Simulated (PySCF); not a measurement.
# B3H3O3: spin-spin couplings at several levels of theory

How much do the spin-spin couplings of B3H3O3 (`B1OBOBO1`) depend on the level of theory, and what does each level cost?

Programs: PySCF 2.14.0, with density-fitted response routines of our own. Each step states its level of theory. These are calculated values for one molecule in the gas phase, unless marked as measured. Atoms are numbered from 0 throughout.

### Step 1. Starting geometry

9 atoms, charge 0, multiplicity 1; geometry from: GFN2-xTB. The atoms were then displaced at random by about 0.01 Å, so the start is not that level's minimum.

Bonds of the start (Å): B0–O1 1.37, O1–B2 1.37, B2–O3 1.36, O3–B4 1.33, B4–O5 1.35, O5–B0 1.39, B0–H6 1.15, B2–H7 1.14, B4–H8 1.18.

### Step 2. Relaxing the molecule at PBE0-D3(BJ)/def2-SVP

What the job is given:

```
{"job": {"xc": "PBE0", "basis": "def2-SVP", "d3": "d3bj", "grid": 1, "shake": 0.01, "kind": "geom"}, "charge": 0, "multiplicity": 1}
B      1.207320    -0.635530    -0.270670
O      0.054670    -1.357940    -0.109730
B     -1.145120    -0.746730     0.156110
O     -1.148910     0.612620     0.265990
B     -0.060160     1.349660     0.091480
O      1.122690     0.749520    -0.172040
H      2.215590    -1.136640    -0.508660
H     -2.078120    -1.379090     0.303450
H     -0.110150     2.526960     0.210340
```

Launch:

```bash
> OMP_NUM_THREADS=1 python probes_run.py task.json out
```

This one command runs all jobs of the session in turn.

The log of the run:

```text
step   0  E = -301.73643965  max force = 0.039199
step   1  E = -301.74227029  max force = 0.009665
step   2  E = -301.74259610  max force = 0.003863
step   3  E = -301.74263963  max force = 0.001464
step   4  E = -301.74264707  max force = 0.000726
step   5  E = -301.74265089  max force = 0.000232
optimisation converged
```

Run time: 17 s. Hardware: 1 thread of Arm Neoverse V2, shared host; peak memory 0.41 GiB.

Along the way:

```csv
step,energy from step 0 (eV),largest force component (eV/Å)
0,0.0000,2.0157
1,-0.1587,0.4970
2,-0.1675,0.1986
3,-0.1687,0.0753
4,-0.1689,0.0373
5,-0.1690,0.0119
```

Distances of close pairs at the start and the end, largest changes first:

```csv
bond,before (Å),after (Å),change (Å)
B2–H7,1.137,1.202,+0.065
B0–H6,1.151,1.202,+0.051
O3–B4,1.326,1.371,+0.044
B0–O5,1.391,1.371,-0.020
B4–O5,1.352,1.371,+0.018
B4–H8,1.184,1.202,+0.017
B2–O3,1.364,1.371,+0.007
O1–B2,1.372,1.371,-0.001
```

The next job starts from the end point, and lists it.

```csv
at the end point,value
point group (found at 0.08 Å tolerance),D3h
"rotational constants (GHz, main isotopes)","5.876, 5.870, 2.936"
dipole moment (D),0.00
```

### Step 3. Indirect couplings: LDA/pcJ-1

What the job is given:

```
{"job": {"kind": "j", "xc": "LDA", "basis": "pcJ-1"}, "charge": 0, "multiplicity": 1}
B      1.310439    -0.672992    -0.240668
O      0.175529    -1.417564    -0.051446
B     -1.016382    -0.810689     0.249972
O     -1.065257     0.554106     0.368152
B      0.062638     1.310839     0.184255
O      1.247033     0.690738    -0.118396
H      2.350884    -1.209822    -0.512621
H     -2.008942    -1.469810     0.408032
H      0.012992     2.507006     0.287040
```

Method: LDA/pcJ-1 indirect spin-spin coupling, non-relativistic, gas phase.

The log of the run:

```text
coarse grid: 8376 points
cycle   1  E = -299.6078997920  dE =  8.380e-01  |g| = 1.096e+00  |ddm| = 2.702e+00
cycle   2  E = -298.8620408099  dE =  7.459e-01  |g| = 2.270e+00  |ddm| = 2.180e+00
cycle   3  E = -299.8063147884  dE = -9.443e-01  |g| = 1.077e-01  |ddm| = 1.692e+00
cycle   4  E = -299.8089542187  dE = -2.639e-03  |g| = 1.607e-02  |ddm| = 9.387e-02
cycle   5  E = -299.8090160077  dE = -6.179e-05  |g| = 4.494e-03  |ddm| = 1.830e-02
cycle   6  E = -299.8090183412  dE = -2.334e-06  |g| = 3.682e-03  |ddm| = 5.667e-03
cycle   7  E = -299.8090205476  dE = -2.206e-06  |g| = 7.836e-04  |ddm| = 2.249e-03
final grid: 83368 points
cycle   8  E = -299.8805060616  dE = -2.239e-04  |g| = 9.102e-03  |ddm| = 1.492e-02
cycle   9  E = -299.8804698901  dE =  3.617e-05  |g| = 1.706e-02  |ddm| = 1.356e-02
cycle  10  E = -299.8805177321  dE = -4.784e-05  |g| = 1.271e-03  |ddm| = 9.552e-03
cycle  11  E = -299.8805177649  dE = -3.280e-08  |g| = 1.166e-03  |ddm| = 1.120e-03
cycle  12  E = -299.8805179959  dE = -2.310e-07  |g| = 6.094e-05  |ddm| = 6.252e-04
cycle  13  E = -299.8805179968  dE = -9.286e-10  |g| = 1.607e-05  |ddm| = 8.177e-05
converged SCF energy = -299.8805179968

Indirect spin-spin couplings (Hz)
  i      j    bonds     total        FC       PSO       DSO        SD
  0 B    1 O    1      7.740     2.412     5.655    -0.147    -0.180
  0 B    2 B    2     -0.815    -0.897     0.203    -0.110    -0.011
  0 B    3 O    3     -4.568    -4.307    -0.075     0.023    -0.209
  0 B    4 B    2     -0.815    -0.897     0.203    -0.110    -0.011
  0 B    5 O    1      7.765     2.438     5.653    -0.147    -0.180
  0 B    6 H    1    159.298   158.884    -1.366     1.211     0.570
  0 B    7 H    3      2.473     2.479     0.634    -0.643     0.003
  0 B    8 H    3      2.475     2.480     0.634    -0.643     0.003
  1 O    2 B    1      7.823     2.497     5.653    -0.147    -0.180
  1 O    3 O    2     -2.889    -1.141    -1.847    -0.011     0.110
  1 O    4 B    3     -4.576    -4.315    -0.075     0.023    -0.209
  1 O    5 O    2     -2.896    -1.145    -1.849    -0.011     0.109
  1 O    6 H    2    -21.111   -21.654     0.506     0.092    -0.056
  1 O    7 H    2    -21.103   -21.647     0.508     0.091    -0.055
  1 O    8 H    4      0.303     0.173    -0.161     0.226     0.065
  2 B    3 O    1      7.818     2.487     5.657    -0.147    -0.180
  2 B    4 B    2     -0.817    -0.899     0.202    -0.110    -0.011
  2 B    5 O    3     -4.578    -4.317    -0.075     0.023    -0.209
  2 B    6 H    3      2.475     2.480     0.634    -0.642     0.003
  2 B    7 H    1    159.324   158.909    -1.366     1.210     0.571
  2 B    8 H    3      2.476     2.481     0.634    -0.643     0.003
  3 O    4 B    1      7.807     2.478     5.655    -0.147    -0.180
  3 O    5 O    2     -2.887    -1.140    -1.846    -0.011     0.110
  3 O    6 H    4      0.303     0.173    -0.161     0.226     0.065
  3 O    7 H    2    -21.097   -21.639     0.506     0.092    -0.056
  3 O    8 H    2    -21.109   -21.653     0.508     0.092    -0.056
  4 B    5 O    1      7.769     2.443     5.653    -0.147    -0.180
  4 B    6 H    3      2.473     2.478     0.634    -0.643     0.003
  4 B    7 H    3      2.471     2.476     0.634    -0.643     0.003
  4 B    8 H    1    159.195   158.781    -1.367     1.211     0.571
  5 O    6 H    2    -21.106   -21.649     0.507     0.092    -0.055
  5 O    7 H    4      0.303     0.173    -0.161     0.226     0.065
  5 O    8 H    2    -21.110   -21.653     0.507     0.092    -0.056
  6 H    7 H    4      0.509     0.594     1.415    -1.509     0.008
  6 H    8 H    4      0.509     0.594     1.416    -1.510     0.008
  7 H    8 H    4      0.511     0.597     1.417    -1.510     0.008
```

Wall time 12 s (1 thread of Arm Neoverse V2, shared host); peak memory 0.6 GiB.

A choice of the couplings up to four bonds, sorted by the number of bonds, with means over like pairs; isotopes 11B, 1H, 17O:

```csv
pair,bonds,J (Hz),Fermi contact (Hz),dihedral (°)
B0–H6,1,159.3,158.9,–
B0–O1,1,7.8,2.5,–
O1–H6,2,-21.1,-21.6,–
O1–O3,2,-2.9,-1.1,–
B0–O3,3,-4.6,-4.3,–
B0–H7,3,2.5,2.5,180
```

Quadrupole couplings from the field gradients of the same density:

```csv
atom,isotope,eQq/h (MHz),η
O5,17O,5.106,0.56
O1,17O,5.106,0.56
O3,17O,5.095,0.56
B4,11B,3.316,0.58
B2,11B,3.315,0.58
B0,11B,3.315,0.58
```

### Step 4. J couplings: PBE/pcJ-1

The job, as its differences from that of step 3:

```diff
@@ -1,2 +1,2 @@
-{"job": {"kind": "j", "xc": "LDA", "basis": "pcJ-1"}, "charge": 0, "multiplicity": 1}
+{"job": {"kind": "j", "xc": "PBE", "basis": "pcJ-1"}, "charge": 0, "multiplicity": 1}
 B      1.310439    -0.672992    -0.240668
```

Level: PBE/pcJ-1 indirect spin-spin coupling, non-relativistic, gas phase.

The log of the run:

```text
coarse grid: 8376 points
cycle   1  E = -301.6657957105  dE =  8.678e-01  |g| = 1.096e+00  |ddm| = 2.709e+00
cycle   2  E = -300.9697470816  dE =  6.960e-01  |g| = 2.205e+00  |ddm| = 2.199e+00
cycle   3  E = -301.8644173515  dE = -8.947e-01  |g| = 1.108e-01  |ddm| = 1.718e+00
cycle   4  E = -301.8672195019  dE = -2.802e-03  |g| = 1.381e-02  |ddm| = 9.532e-02
cycle   5  E = -301.8672641689  dE = -4.467e-05  |g| = 3.244e-03  |ddm| = 1.389e-02
cycle   6  E = -301.8672645088  dE = -3.399e-07  |g| = 3.223e-03  |ddm| = 3.942e-03
cycle   7  E = -301.8672663019  dE = -1.793e-06  |g| = 3.429e-04  |ddm| = 1.864e-03
final grid: 83368 points
cycle   8  E = -301.9474125142  dE = -2.756e-04  |g| = 1.314e-02  |ddm| = 2.260e-02
cycle   9  E = -301.9473523142  dE =  6.020e-05  |g| = 2.265e-02  |ddm| = 1.598e-02
cycle  10  E = -301.9474363226  dE = -8.401e-05  |g| = 2.171e-03  |ddm| = 1.214e-02
cycle  11  E = -301.9474371487  dE = -8.260e-07  |g| = 8.373e-04  |ddm| = 2.611e-03
cycle  12  E = -301.9474372633  dE = -1.146e-07  |g| = 4.163e-04  |ddm| = 7.081e-04
cycle  13  E = -301.9474372953  dE = -3.205e-08  |g| = 2.631e-05  |ddm| = 2.810e-04
cycle  14  E = -301.9474372954  dE = -1.220e-10  |g| = 5.240e-06  |ddm| = 2.262e-05
converged SCF energy = -301.9474372954

Indirect spin-spin couplings (Hz)
  i      j    bonds     total        FC       PSO       DSO        SD
  0 B    1 O    1      5.714     0.633     5.411    -0.147    -0.182
  0 B    2 B    2     -1.238    -1.278     0.170    -0.110    -0.021
  0 B    3 O    3     -4.461    -4.234    -0.029     0.023    -0.220
  0 B    4 B    2     -1.238    -1.278     0.170    -0.110    -0.021
  0 B    5 O    1      5.741     0.662     5.409    -0.147    -0.182
  0 B    6 H    1    188.205   187.699    -1.348     1.203     0.652
  0 B    7 H    3      3.035     3.044     0.634    -0.643     0.000
  0 B    8 H    3      3.037     3.046     0.634    -0.643     0.000
  1 O    2 B    1      5.801     0.721     5.409    -0.147    -0.182
  1 O    3 O    2     -2.536    -0.803    -1.800    -0.011     0.079
  1 O    4 B    3     -4.468    -4.241    -0.029     0.022    -0.220
  1 O    5 O    2     -2.543    -0.807    -1.803    -0.011     0.078
  1 O    6 H    2    -22.888   -23.426     0.499     0.092    -0.053
  1 O    7 H    2    -22.881   -23.421     0.501     0.091    -0.052
  1 O    8 H    4      0.323     0.189    -0.158     0.226     0.066
  2 B    3 O    1      5.799     0.715     5.413    -0.147    -0.182
  2 B    4 B    2     -1.243    -1.282     0.169    -0.109    -0.021
  2 B    5 O    3     -4.472    -4.245    -0.029     0.022    -0.220
  2 B    6 H    3      3.037     3.045     0.634    -0.643     0.000
  2 B    7 H    1    188.235   187.728    -1.347     1.202     0.652
  2 B    8 H    3      3.037     3.045     0.634    -0.643    -0.000
  3 O    4 B    1      5.779     0.698     5.411    -0.147    -0.182
  3 O    5 O    2     -2.535    -0.803    -1.800    -0.011     0.078
  3 O    6 H    4      0.322     0.189    -0.158     0.226     0.066
  3 O    7 H    2    -22.876   -23.415     0.500     0.092    -0.053
  3 O    8 H    2    -22.879   -23.419     0.501     0.092    -0.053
  4 B    5 O    1      5.745     0.665     5.409    -0.147    -0.182
  4 B    6 H    3      3.035     3.043     0.634    -0.643     0.000
  4 B    7 H    3      3.032     3.041     0.634    -0.643    -0.000
  4 B    8 H    1    188.079   187.572    -1.349     1.203     0.652
  5 O    6 H    2    -22.882   -23.422     0.500     0.092    -0.052
  5 O    7 H    4      0.323     0.189    -0.158     0.226     0.066
  5 O    8 H    2    -22.887   -23.426     0.500     0.092    -0.053
  6 H    7 H    4      0.635     0.719     1.419    -1.510     0.009
  6 H    8 H    4      0.636     0.719     1.419    -1.511     0.009
  7 H    8 H    4      0.638     0.721     1.420    -1.512     0.009
```

Run time: 22 s. Hardware: 1 thread of Arm Neoverse V2, shared host; peak memory 0.6 GiB.

In short: J(B0,H6) 188.2 Hz, J(O1,H6) -22.9 Hz, J(B0,O1) 5.8 Hz (means over like pairs).

### Step 5. J couplings: KT2/pcJ-1

The job, as its differences from that of step 4:

```diff
@@ -1,2 +1,2 @@
-{"job": {"kind": "j", "xc": "PBE", "basis": "pcJ-1"}, "charge": 0, "multiplicity": 1}
+{"job": {"kind": "j", "xc": "KT2", "basis": "pcJ-1"}, "charge": 0, "multiplicity": 1}
 B      1.310439    -0.672992    -0.240668
```

Level: KT2/pcJ-1 indirect spin-spin coupling, non-relativistic, gas phase.

The log of the run:

```text
coarse grid: 8376 points
cycle   1  E = -306.7482203903  dE =  9.235e-01  |g| = 1.199e+00  |ddm| = 2.695e+00
cycle   2  E = -305.9832436079  dE =  7.650e-01  |g| = 2.282e+00  |ddm| = 2.354e+00
cycle   3  E = -306.9893765789  dE = -1.006e+00  |g| = 1.151e-01  |ddm| = 1.859e+00
cycle   4  E = -306.9924851391  dE = -3.109e-03  |g| = 1.463e-02  |ddm| = 1.149e-01
cycle   5  E = -306.9925242853  dE = -3.915e-05  |g| = 4.606e-03  |ddm| = 1.252e-02
cycle   6  E = -306.9925244852  dE = -1.999e-07  |g| = 4.425e-03  |ddm| = 5.093e-03
cycle   7  E = -306.9925278877  dE = -3.402e-06  |g| = 1.086e-03  |ddm| = 2.986e-03
final grid: 83368 points
cycle   8  E = -307.1053279410  dE = -1.053e-03  |g| = 1.517e-02  |ddm| = 3.658e-02
cycle   9  E = -307.1053230756  dE =  4.865e-06  |g| = 1.115e-02  |ddm| = 1.742e-02
cycle  10  E = -307.1053354533  dE = -1.238e-05  |g| = 7.912e-03  |ddm| = 1.339e-02
cycle  11  E = -307.1053462269  dE = -1.077e-05  |g| = 1.518e-03  |ddm| = 4.716e-03
cycle  12  E = -307.1053466736  dE = -4.468e-07  |g| = 5.693e-04  |ddm| = 1.542e-03
cycle  13  E = -307.1053467318  dE = -5.812e-08  |g| = 4.134e-05  |ddm| = 3.042e-04
cycle  14  E = -307.1053467321  dE = -3.008e-10  |g| = 6.282e-06  |ddm| = 3.072e-05
converged SCF energy = -307.1053467321

Indirect spin-spin couplings (Hz)
  i      j    bonds     total        FC       PSO       DSO        SD
  0 B    1 O    1     11.765     7.127     4.991    -0.147    -0.207
  0 B    2 B    2     -1.488    -1.501     0.154    -0.110    -0.031
  0 B    3 O    3     -4.047    -3.865    -0.008     0.023    -0.197
  0 B    4 B    2     -1.487    -1.500     0.154    -0.110    -0.031
  0 B    5 O    1     11.789     7.153     4.990    -0.147    -0.206
  0 B    6 H    1    203.452   203.022    -1.300     1.186     0.544
  0 B    7 H    3      2.957     2.961     0.635    -0.645     0.005
  0 B    8 H    3      2.958     2.962     0.635    -0.645     0.005
  1 O    2 B    1     11.844     7.208     4.989    -0.147    -0.206
  1 O    3 O    2     -2.978    -1.266    -1.822    -0.011     0.121
  1 O    4 B    3     -4.054    -3.872    -0.007     0.023    -0.197
  1 O    5 O    2     -2.986    -1.271    -1.825    -0.011     0.120
  1 O    6 H    2    -26.372   -26.899     0.477     0.093    -0.043
  1 O    7 H    2    -26.367   -26.895     0.479     0.092    -0.042
  1 O    8 H    4      0.456     0.310    -0.151     0.227     0.070
  2 B    3 O    1     11.839     7.199     4.993    -0.147    -0.206
  2 B    4 B    2     -1.489    -1.501     0.153    -0.109    -0.032
  2 B    5 O    3     -4.056    -3.874    -0.007     0.023    -0.197
  2 B    6 H    3      2.957     2.962     0.635    -0.645     0.005
  2 B    7 H    1    203.487   203.056    -1.300     1.186     0.544
  2 B    8 H    3      2.959     2.963     0.635    -0.645     0.005
  3 O    4 B    1     11.825     7.187     4.991    -0.147    -0.206
  3 O    5 O    2     -2.976    -1.265    -1.821    -0.011     0.121
  3 O    6 H    4      0.456     0.310    -0.151     0.227     0.070
  3 O    7 H    2    -26.354   -26.881     0.477     0.093    -0.043
  3 O    8 H    2    -26.371   -26.900     0.479     0.093    -0.043
  4 B    5 O    1     11.794     7.158     4.990    -0.147    -0.206
  4 B    6 H    3      2.956     2.960     0.635    -0.645     0.005
  4 B    7 H    3      2.951     2.956     0.635    -0.645     0.005
  4 B    8 H    1    203.320   202.890    -1.301     1.187     0.545
  5 O    6 H    2    -26.368   -26.896     0.478     0.093    -0.042
  5 O    7 H    4      0.456     0.310    -0.151     0.227     0.070
  5 O    8 H    2    -26.372   -26.900     0.478     0.093    -0.043
  6 H    7 H    4      1.144     1.228     1.423    -1.516     0.010
  6 H    8 H    4      1.145     1.228     1.423    -1.517     0.010
  7 H    8 H    4      1.148     1.232     1.424    -1.517     0.010
```

It took 22 s on 1 thread of Arm Neoverse V2, shared host; peak memory 0.6 GiB.

In short: J(B0,H6) 203.4 Hz, J(O1,H6) -26.4 Hz, J(B0,O1) 11.8 Hz (means over like pairs).

[end of part 1 of 3]
